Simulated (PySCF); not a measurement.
# C₄H₅BO₂: core binding energies at several levels of theory, part 3 of 4

PySCF 2.14.0. Atoms count from 0. The steps go on from the part before.

**6. Core holes by ΔSCF: HF, X2C**

The job: settings as JSON, then the geometry in Å.

```
{"job": {"kind": "xps", "xc": "HF"}, "charge": 0, "multiplicity": 1}
C      2.967082     0.279396    -0.520717
C      1.962695     0.945944     0.068374
C      0.638976     0.447792     0.202431
C     -0.507804     0.050018     0.333082
B     -1.950734    -0.452454     0.492717
O     -2.944526     0.479763     0.512311
O     -2.148961    -1.796029     0.605586
H      3.961757     0.723547    -0.602281
H      2.817726    -0.719530    -0.938058
H      2.144490     1.948435     0.475004
H     -3.833595     0.127698     0.612140
H     -3.066527    -2.065791     0.703639
```

With the program's defaults for keys left out, this is: delta-SCF UKS HF, pcX-2 on the ionised atom, pcseg-1 elsewhere, spin-free X2C.

Output:

```text
ground state, core basis on atom 0 (C), 154 functions
  cycle   1  E = -328.81084604  |g| = 6.87e-01
  cycle   2  E = -328.91425835  |g| = 3.36e-01
  cycle   3  E = -328.93636019  |g| = 8.47e-02
  cycle   4  E = -328.93842443  |g| = 2.96e-02
  cycle   5  E = -328.93864990  |g| = 8.52e-03
  cycle   6  E = -328.93867488  |g| = 2.08e-03
  cycle   7  E = -328.93867914  |g| = 1.01e-03
  cycle   8  E = -328.93868068  |g| = 5.67e-04
  cycle   9  E = -328.93868138  |g| = 1.99e-04
  E(ground) = -328.93868138 Eh
hole in C 1s of atom 0
  cycle   1  E = -317.68371442  |g| = 1.49e+00
  cycle   2  E = -317.97940167  |g| = 9.08e-01
  cycle   3  E = -318.26166849  |g| = 1.24e-01
  cycle   4  E = -318.27082794  |g| = 3.98e-02
  cycle   5  E = -318.27241154  |g| = 2.57e-02
  cycle   6  E = -318.27365150  |g| = 1.73e-02
  cycle   7  E = -318.27463122  |g| = 1.24e-02
  cycle   8  E = -318.27544568  |g| = 1.02e-02
  cycle   9  E = -318.27625994  |g| = 8.45e-03
  cycle  10  E = -318.27680997  |g| = 7.43e-03
  cycle  11  E = -318.27733073  |g| = 6.71e-03
  cycle  12  E = -318.27790925  |g| = 5.78e-03
  cycle  13  E = -318.27835185  |g| = 4.53e-03
  cycle  14  E = -318.27862434  |g| = 3.14e-03
  cycle  15  E = -318.27871537  |g| = 2.41e-03
  cycle  16  E = -318.27876578  |g| = 1.64e-03
  cycle  17  E = -318.27878752  |g| = 9.58e-04
  cycle  18  E = -318.27878985  |g| = 1.06e-03
  cycle  19  E = -318.27879775  |g| = 4.46e-04
  E(ion) = -318.27879775 Eh   <S^2> = 1.1874   hole on atom = 1.000   binding energy = 290.070 eV
ground state, core basis on atom 1 (C), 154 functions
  cycle   1  E = -328.94050507  |g| = 2.74e-02
  cycle   2  E = -328.94058827  |g| = 7.10e-03
  cycle   3  E = -328.94059696  |g| = 4.77e-03
  cycle   4  E = -328.94060258  |g| = 7.34e-04
  cycle   5  E = -328.94060279  |g| = 2.87e-04
  E(ground) = -328.94060279 Eh
hole in C 1s of atom 1
  cycle   1  E = -317.67556020  |g| = 1.50e+00
  cycle   2  E = -317.96656480  |g| = 8.81e-01
  cycle   3  E = -318.22745308  |g| = 1.69e-01
  cycle   4  E = -318.23994804  |g| = 6.61e-02
  cycle   5  E = -318.24253875  |g| = 2.44e-02
  cycle   6  E = -318.24372924  |g| = 1.85e-02
  cycle   7  E = -318.24509521  |g| = 1.53e-02
  cycle   8  E = -318.24661378  |g| = 1.39e-02
  cycle   9  E = -318.24810194  |g| = 1.21e-02
  cycle  10  E = -318.24979300  |g| = 1.05e-02
  cycle  11  E = -318.25054130  |g| = 9.33e-03
  cycle  12  E = -318.25157926  |g| = 7.36e-03
  cycle  13  E = -318.25221247  |g| = 5.47e-03
  cycle  14  E = -318.25253730  |g| = 3.98e-03
  cycle  15  E = -318.25245235  |g| = 3.90e-03
  cycle  16  E = -318.25262542  |g| = 2.01e-03
  cycle  17  E = -318.25265527  |g| = 1.18e-03
  cycle  18  E = -318.25266100  |g| = 6.06e-04
  cycle  19  E = -318.25266330  |g| = 2.48e-04
  E(ion) = -318.25266330 Eh   <S^2> = 1.3371   hole on atom = 1.000   binding energy = 290.834 eV
ground state, core basis on atom 2 (C), 154 functions
  cycle   1  E = -328.94316544  |g| = 3.12e-02
  cycle   2  E = -328.94328779  |g| = 5.47e-03
  cycle   3  E = -328.94329626  |g| = 2.64e-03
  cycle   4  E = -328.94329800  |g| = 6.13e-04
  cycle   5  E = -328.94329817  |g| = 3.63e-04
  E(ground) = -328.94329817 Eh
hole in C 1s of atom 2
  cycle   1  E = -317.70231327  |g| = 1.50e+00
  cycle   2  E = -317.90753173  |g| = 1.01e+00
  cycle   3  E = -318.24447569  |g| = 2.32e-01
  cycle   4  E = -318.26759061  |g| = 6.19e-02
  cycle   5  E = -318.27039156  |g| = 2.87e-02
  cycle   6  E = -318.27240689  |g| = 2.70e-02
  cycle   7  E = -318.27534242  |g| = 2.61e-02
  cycle   8  E = -318.27913103  |g| = 2.52e-02
  cycle   9  E = -318.28531383  |g| = 2.09e-02
  cycle  10  E = -318.28830246  |g| = 1.82e-02
  cycle  11  E = -318.29065627  |g| = 1.21e-02
  cycle  12  E = -318.29182707  |g| = 6.37e-03
  cycle  13  E = -318.29183968  |g| = 6.96e-03
  cycle  14  E = -318.29196611  |g| = 3.27e-03
  cycle  15  E = -318.29202835  |g| = 1.92e-03
  cycle  16  E = -318.29204939  |g| = 7.25e-04
  cycle  17  E = -318.29205145  |g| = 3.61e-04
  E(ion) = -318.29205145 Eh   <S^2> = 1.6031   hole on atom = 1.000   binding energy = 289.835 eV
ground state, core basis on atom 3 (C), 154 functions
  cycle   1  E = -328.94248156  |g| = 2.73e-02
  cycle   2  E = -328.94254107  |g| = 1.09e-02
  cycle   3  E = -328.94256314  |g| = 6.02e-03
  cycle   4  E = -328.94257151  |g| = 3.96e-04
  E(ground) = -328.94257151 Eh
hole in C 1s of atom 3
  cycle   1  E = -317.73173818  |g| = 1.50e+00
  cycle   2  E = -317.96140862  |g| = 9.81e-01
  cycle   3  E = -318.28834124  |g| = 2.04e-01
  cycle   4  E = -318.30658298  |g| = 5.74e-02
  cycle   5  E = -318.30899298  |g| = 2.68e-02
  cycle   6  E = -318.31060713  |g| = 2.30e-02
  cycle   7  E = -318.31277310  |g| = 2.03e-02
  cycle   8  E = -318.31651807  |g| = 1.58e-02
  cycle   9  E = -318.31892517  |g| = 8.78e-03
  cycle  10  E = -318.31908770  |g| = 7.86e-03
  cycle  11  E = -318.31942632  |g| = 6.69e-03
  cycle  12  E = -318.31991451  |g| = 5.36e-03
  cycle  13  E = -318.32039488  |g| = 2.77e-03
  cycle  14  E = -318.32043564  |g| = 1.52e-03
  cycle  15  E = -318.32045353  |g| = 1.01e-03
  cycle  16  E = -318.32045460  |g| = 7.66e-04
  cycle  17  E = -318.32045791  |g| = 5.45e-04
  cycle  18  E = -318.32045951  |g| = 1.51e-04
  E(ion) = -318.32045951 Eh   <S^2> = 1.3177   hole on atom = 1.000   binding energy = 289.042 eV
ground state, core basis on atom 4 (B), 154 functions
  cycle   1  E = -328.93860953  |g| = 3.29e-02
  cycle   2  E = -328.93878998  |g| = 7.23e-03
  cycle   3  E = -328.93880141  |g| = 3.21e-03
  cycle   4  E = -328.93880380  |g| = 8.56e-04
  cycle   5  E = -328.93880403  |g| = 3.53e-04
  E(ground) = -328.93880403 Eh
hole in B 1s of atom 4
  cycle   1  E = -321.27161808  |g| = 1.16e+00
  cycle   2  E = -321.48314192  |g| = 6.10e-01
  cycle   3  E = -321.63214935  |g| = 2.01e-01
  cycle   4  E = -321.65102418  |g| = 5.40e-02
  cycle   5  E = -321.65270017  |g| = 1.68e-02
  cycle   6  E = -321.65310691  |g| = 8.89e-03
  cycle   7  E = -321.65326001  |g| = 4.74e-03
  cycle   8  E = -321.65332142  |g| = 2.72e-03
  cycle   9  E = -321.65334709  |g| = 1.87e-03
  cycle  10  E = -321.65336776  |g| = 1.54e-03
  cycle  11  E = -321.65338289  |g| = 1.42e-03
  cycle  12  E = -321.65339541  |g| = 1.40e-03
  cycle  13  E = -321.65340646  |g| = 1.40e-03
  cycle  14  E = -321.65340657  |g| = 1.40e-03
  cycle  15  E = -321.65340682  |g| = 1.40e-03
  cycle  16  E = -321.65340691  |g| = 1.40e-03
  cycle  17  E = -321.65340524  |g| = 1.39e-03
  cycle  18  E = -321.65339524  |g| = 1.36e-03
  cycle  19  E = -321.65336426  |g| = 1.22e-03
  cycle  20  E = -321.65332715  |g| = 9.60e-04
  cycle  21  E = -321.65330878  |g| = 7.39e-04
  cycle  22  E = -321.65330655  |g| = 5.99e-04
  cycle  23  E = -321.65330735  |g| = 5.01e-04
  cycle  24  E = -321.65330945  |g| = 3.59e-04
  E(ion) = -321.65330945 Eh   <S^2> = 0.7831   hole on atom = 1.000   binding energy = 198.248 eV
ground state, core basis on atom 5 (O), 154 functions
  cycle   1  E = -328.96862554  |g| = 3.39e-02
  cycle   2  E = -328.96870271  |g| = 7.54e-03
  cycle   3  E = -328.96870953  |g| = 4.52e-03
  cycle   4  E = -328.96871326  |g| = 4.81e-04
  E(ground) = -328.96871326 Eh
hole in O 1s of atom 5
  cycle   1  E = -308.37341913  |g| = 2.20e+00
  cycle   2  E = -308.90821179  |g| = 1.11e+00
  cycle   3  E = -309.16631821  |g| = 1.04e-01
  cycle   4  E = -309.16955451  |g| = 3.40e-02
  cycle   5  E = -309.17011978  |g| = 1.58e-02
  cycle   6  E = -309.17037336  |g| = 6.54e-03
  cycle   7  E = -309.17042282  |g| = 3.11e-03
  cycle   8  E = -309.17043278  |g| = 1.09e-03
  cycle   9  E = -309.17043532  |g| = 4.79e-04
  E(ion) = -309.17043532 Eh   <S^2> = 0.7673   hole on atom = 1.000   binding energy = 538.739 eV
```

Run time: 40 s. Hardware: 1 thread of Arm Neoverse V1, shared host; peak memory 0.64 GiB.

The holes in one table. −ε is the ground-state orbital energy:

```csv
hole,stands for,environment,ΔSCF (eV),−ε (eV),⟨S²⟩
C1s on C0,C0,terminal =CH2 carbon,290.07 (doubtful),306.3,1.187
C1s on C1,C1,alkene CH,290.83 (doubtful),306.5,1.337
C1s on C2,C2,alkyne carbon,289.84 (doubtful),305.9,1.603
C1s on C3,C3,alkyne carbon,289.04 (doubtful),305.1,1.318
B1s on B4,B4,"boron bonded to C, 2 O",198.25,208.6,0.783
O1s on O5,"O5, O6","oxygen bonded to B, H",538.74,560.4,0.767
```

Each hole run stands for the others of its class of like atoms.

Doubtful: the ion did not converge, its hole moved, or its ⟨S²⟩ is well above 0.75.

**7. X-ray photoelectron lines: SCAN, X2C**

Same as in step 6 but for these lines:

```diff
@@ -1,2 +1,2 @@
-{"job": {"kind": "xps", "xc": "HF"}, "charge": 0, "multiplicity": 1}
+{"job": {"kind": "xps", "basis": "pcX-1"}, "charge": 0, "multiplicity": 1}
 C      2.967082     0.279396    -0.520717
```

Method: delta-SCF UKS SCAN, pcX-1 on the ionised atom, pcseg-1 elsewhere, spin-free X2C.

Output:

```text
ground state, core basis on atom 0 (C), 133 functions
  cycle   1  E = -330.54843258  |g| = 8.95e-01
  cycle   2  E = -330.31642378  |g| = 1.39e+00
  cycle   3  E = -330.68945227  |g| = 2.74e-01
  cycle   4  E = -330.70830649  |g| = 1.16e-01
  cycle   5  E = -330.71164292  |g| = 2.95e-02
  cycle   6  E = -330.71186546  |g| = 5.44e-03
  cycle   7  E = -330.71186833  |g| = 4.39e-03
  cycle   8  E = -330.71187353  |g| = 1.62e-03
  cycle   9  E = -330.71187348  |g| = 3.88e-04
  E(ground) = -330.72682233 Eh
hole in C 1s of atom 0
  cycle   1  E = -319.45670355  |g| = 1.50e+00
  cycle   2  E = -318.21707493  |g| = 2.01e+00
  cycle   3  E = -319.73597176  |g| = 7.23e-01
  cycle   4  E = -319.83717472  |g| = 5.81e-01
  cycle   5  E = -320.02164841  |g| = 2.07e-01
  cycle   6  E = -320.04395691  |g| = 5.24e-02
  cycle   7  E = -320.04558535  |g| = 1.79e-02
  cycle   8  E = -320.04572425  |g| = 1.02e-02
  cycle   9  E = -320.04581510  |g| = 4.84e-03
  cycle  10  E = -320.04586187  |g| = 3.99e-03
  cycle  11  E = -320.04589987  |g| = 2.33e-03
  cycle  12  E = -320.04593272  |g| = 1.77e-03
  cycle  13  E = -320.04593710  |g| = 1.08e-03
  cycle  14  E = -320.04593941  |g| = 6.02e-04
  cycle  15  E = -320.04593981  |g| = 3.24e-04
  E(ion) = -320.06013202 Eh   <S^2> = 0.8148   hole on atom = 1.000   binding energy = 290.255 eV
ground state, core basis on atom 1 (C), 133 functions
  cycle   1  E = -330.71197043  |g| = 5.93e-02
  cycle   2  E = -330.70828183  |g| = 1.26e-01
  cycle   3  E = -330.71282644  |g| = 1.07e-02
  cycle   4  E = -330.71283585  |g| = 1.03e-02
  cycle   5  E = -330.71285992  |g| = 3.62e-03
  cycle   6  E = -330.71286382  |g| = 6.68e-04
  cycle   7  E = -330.71286423  |g| = 2.09e-04
  E(ground) = -330.72807842 Eh
hole in C 1s of atom 1
  cycle   1  E = -319.44001846  |g| = 1.51e+00
  cycle   2  E = -316.53322681  |g| = 2.35e+00
  cycle   3  E = -319.11550077  |g| = 1.19e+00
  cycle   4  E = -319.92852490  |g| = 4.14e-01
  cycle   5  E = -319.95438629  |g| = 3.30e-01
  cycle   6  E = -320.00371334  |g| = 1.08e-01
  cycle   7  E = -320.00913026  |g| = 1.84e-02
  cycle   8  E = -320.00936498  |g| = 1.41e-02
  cycle   9  E = -320.00957840  |g| = 8.01e-03
  cycle  10  E = -320.00981836  |g| = 7.87e-03
  cycle  11  E = -320.01000958  |g| = 8.01e-03
  cycle  12  E = -320.01028602  |g| = 7.33e-03
  cycle  13  E = -320.01062644  |g| = 6.52e-03
  cycle  14  E = -320.01065243  |g| = 3.08e-03
  cycle  15  E = -320.01063284  |g| = 3.37e-03
  cycle  16  E = -320.01067277  |g| = 7.19e-04
  cycle  17  E = -320.01067052  |g| = 1.24e-03
  cycle  18  E = -320.01067387  |g| = 6.16e-04
  cycle  19  E = -320.01067468  |g| = 4.78e-04
  E(ion) = -320.02453165 Eh   <S^2> = 0.9221   hole on atom = 1.000   binding energy = 291.258 eV
ground state, core basis on atom 2 (C), 133 functions
  cycle   1  E = -330.71242030  |g| = 4.50e-02
  cycle   2  E = -330.71066683  |g| = 9.13e-02
  cycle   3  E = -330.71270398  |g| = 2.48e-02
  cycle   4  E = -330.71287580  |g| = 5.99e-03
  cycle   5  E = -330.71288092  |g| = 4.23e-03
  cycle   6  E = -330.71288569  |g| = 4.56e-04
  E(ground) = -330.72884549 Eh
hole in C 1s of atom 2
  cycle   1  E = -319.46708004  |g| = 1.51e+00
  cycle   2  E = -318.32523431  |g| = 2.03e+00
  cycle   3  E = -319.73250209  |g| = 8.07e-01
  cycle   4  E = -319.94978781  |g| = 4.00e-01
  cycle   5  E = -320.01337879  |g| = 2.09e-01
  cycle   6  E = -320.03946342  |g| = 6.75e-02
  cycle   7  E = -320.04209698  |g| = 2.47e-02
  cycle   8  E = -320.04263811  |g| = 1.18e-02
  cycle   9  E = -320.04298580  |g| = 9.39e-03
  cycle  10  E = -320.04328218  |g| = 7.62e-03
  cycle  11  E = -320.04352082  |g| = 5.17e-03
  cycle  12  E = -320.04365189  |g| = 4.21e-03
  cycle  13  E = -320.04369053  |g| = 3.52e-03
  cycle  14  E = -320.04372053  |g| = 1.27e-03
  cycle  15  E = -320.04372554  |g| = 5.77e-04
  cycle  16  E = -320.04372676  |g| = 6.56e-04
  cycle  17  E = -320.04372605  |g| = 2.81e-04
  E(ion) = -320.05749411 Eh   <S^2> = 0.9116   hole on atom = 1.000   binding energy = 290.382 eV
ground state, core basis on atom 3 (C), 133 functions
  cycle   1  E = -330.71255249  |g| = 6.59e-02
  cycle   2  E = -330.70411310  |g| = 1.88e-01
  cycle   3  E = -330.71354393  |g| = 1.26e-02
  cycle   4  E = -330.71358972  |g| = 3.63e-03
  cycle   5  E = -330.71359276  |g| = 1.72e-03
  cycle   6  E = -330.71359395  |g| = 5.33e-04
  cycle   7  E = -330.71359369  |g| = 1.48e-04
  E(ground) = -330.72939818 Eh
hole in C 1s of atom 3
  cycle   1  E = -319.49160917  |g| = 1.51e+00
  cycle   2  E = -318.05583794  |g| = 2.10e+00
  cycle   3  E = -319.75473095  |g| = 7.54e-01
  cycle   4  E = -319.99509162  |g| = 3.66e-01
  cycle   5  E = -320.06431313  |g| = 1.28e-01
  cycle   6  E = -320.07243417  |g| = 5.20e-02
  cycle   7  E = -320.07371944  |g| = 1.67e-02
  cycle   8  E = -320.07392840  |g| = 1.34e-02
  cycle   9  E = -320.07412607  |g| = 6.91e-03
  cycle  10  E = -320.07426385  |g| = 5.95e-03
  cycle  11  E = -320.07430824  |g| = 2.99e-03
  cycle  12  E = -320.07432264  |g| = 1.64e-03
  cycle  13  E = -320.07432670  |g| = 1.20e-03
  cycle  14  E = -320.07432803  |g| = 6.10e-04
  cycle  15  E = -320.07433055  |g| = 4.06e-04
  E(ion) = -320.08800130 Eh   <S^2> = 0.8472   hole on atom = 1.000   binding energy = 289.567 eV
ground state, core basis on atom 4 (B), 133 functions
  cycle   1  E = -330.71006776  |g| = 4.17e-02
  cycle   2  E = -330.70715243  |g| = 1.08e-01
  cycle   3  E = -330.71039447  |g| = 1.27e-02
  cycle   4  E = -330.71042888  |g| = 6.43e-03
  cycle   5  E = -330.71043601  |g| = 1.53e-03
  cycle   6  E = -330.71043687  |g| = 4.95e-04
  E(ground) = -330.72657259 Eh
hole in B 1s of atom 4
  cycle   1  E = -323.05509639  |g| = 1.17e+00
  cycle   2  E = -320.89467380  |g| = 2.03e+00
  cycle   3  E = -322.92792330  |g| = 8.77e-01
  cycle   4  E = -323.34058594  |g| = 4.65e-01
  cycle   5  E = -323.42862441  |g| = 1.83e-01
  cycle   6  E = -323.44655108  |g| = 8.44e-02
  cycle   7  E = -323.45001076  |g| = 2.82e-02
  cycle   8  E = -323.45038999  |g| = 1.12e-02
  cycle   9  E = -323.45045308  |g| = 8.53e-03
  cycle  10  E = -323.45050331  |g| = 3.95e-03
  cycle  11  E = -323.45052216  |g| = 2.42e-03
  cycle  12  E = -323.45053480  |g| = 1.71e-03
  cycle  13  E = -323.45054349  |g| = 1.19e-03
  cycle  14  E = -323.45054649  |g| = 1.14e-03
  cycle  15  E = -323.45055164  |g| = 1.13e-03
  cycle  16  E = -323.45055470  |g| = 7.29e-04
  cycle  17  E = -323.45055765  |g| = 3.56e-04
  E(ion) = -323.46684420 Eh   <S^2> = 0.8097   hole on atom = 1.000   binding energy = 197.547 eV
ground state, core basis on atom 5 (O), 133 functions
  cycle   1  E = -330.71240853  |g| = 2.72e-02
  cycle   2  E = -330.71224090  |g| = 3.14e-02
  cycle   3  E = -330.71235028  |g| = 2.06e-02
  cycle   4  E = -330.71244369  |g| = 9.50e-03
  cycle   5  E = -330.71246473  |g| = 1.55e-03
  cycle   6  E = -330.71246535  |g| = 3.36e-04
  E(ground) = -330.72464677 Eh
hole in O 1s of atom 5
  cycle   1  E = -310.09792041  |g| = 2.21e+00
  cycle   2  E = -307.70332448  |g| = 2.58e+00
  cycle   3  E = -310.20118382  |g| = 1.06e+00
  cycle   4  E = -310.53814754  |g| = 8.18e-01
  cycle   5  E = -310.86252636  |g| = 2.28e-01
  cycle   6  E = -310.88573801  |g| = 1.24e-01
  cycle   7  E = -310.89196907  |g| = 4.81e-02
  cycle   8  E = -310.89312571  |g| = 9.91e-03
  cycle   9  E = -310.89315495  |g| = 6.84e-03
  cycle  10  E = -310.89317913  |g| = 1.89e-03
  cycle  11  E = -310.89318126  |g| = 9.83e-04
  cycle  12  E = -310.89318203  |g| = 3.43e-04
  E(ion) = -310.90795096 Eh   <S^2> = 0.7608   hole on atom = 1.000   binding energy = 539.240 eV
```

It took 36 s on 1 thread of Arm Neoverse V1, shared host; peak memory 0.56 GiB.

Binding energies by hole, beside the orbital energy of the ground state; the difference holds orbital relaxation and, for a density functional, its self-interaction error:

```csv
hole,stands for,environment,ΔSCF (eV),−ε (eV),⟨S²⟩
C1s on C0,C0,terminal =CH2 carbon,290.26,273.9,0.815
C1s on C1,C1,alkene CH,291.26 (doubtful),274.4,0.922
C1s on C2,C2,alkyne carbon,290.38 (doubtful),273.6,0.912
C1s on C3,C3,alkyne carbon,289.57,273.0,0.847
B1s on B4,B4,"boron bonded to C, 2 O",197.55,181.4,0.810
O1s on O5,"O5, O6","oxygen bonded to B, H",539.24,516.9,0.761
```

Each hole run stands for the others of its class of like atoms.

Doubtful: the ion did not converge, its hole moved, or its ⟨S²⟩ is well above 0.75.

(Continued in part 4 of 4.)
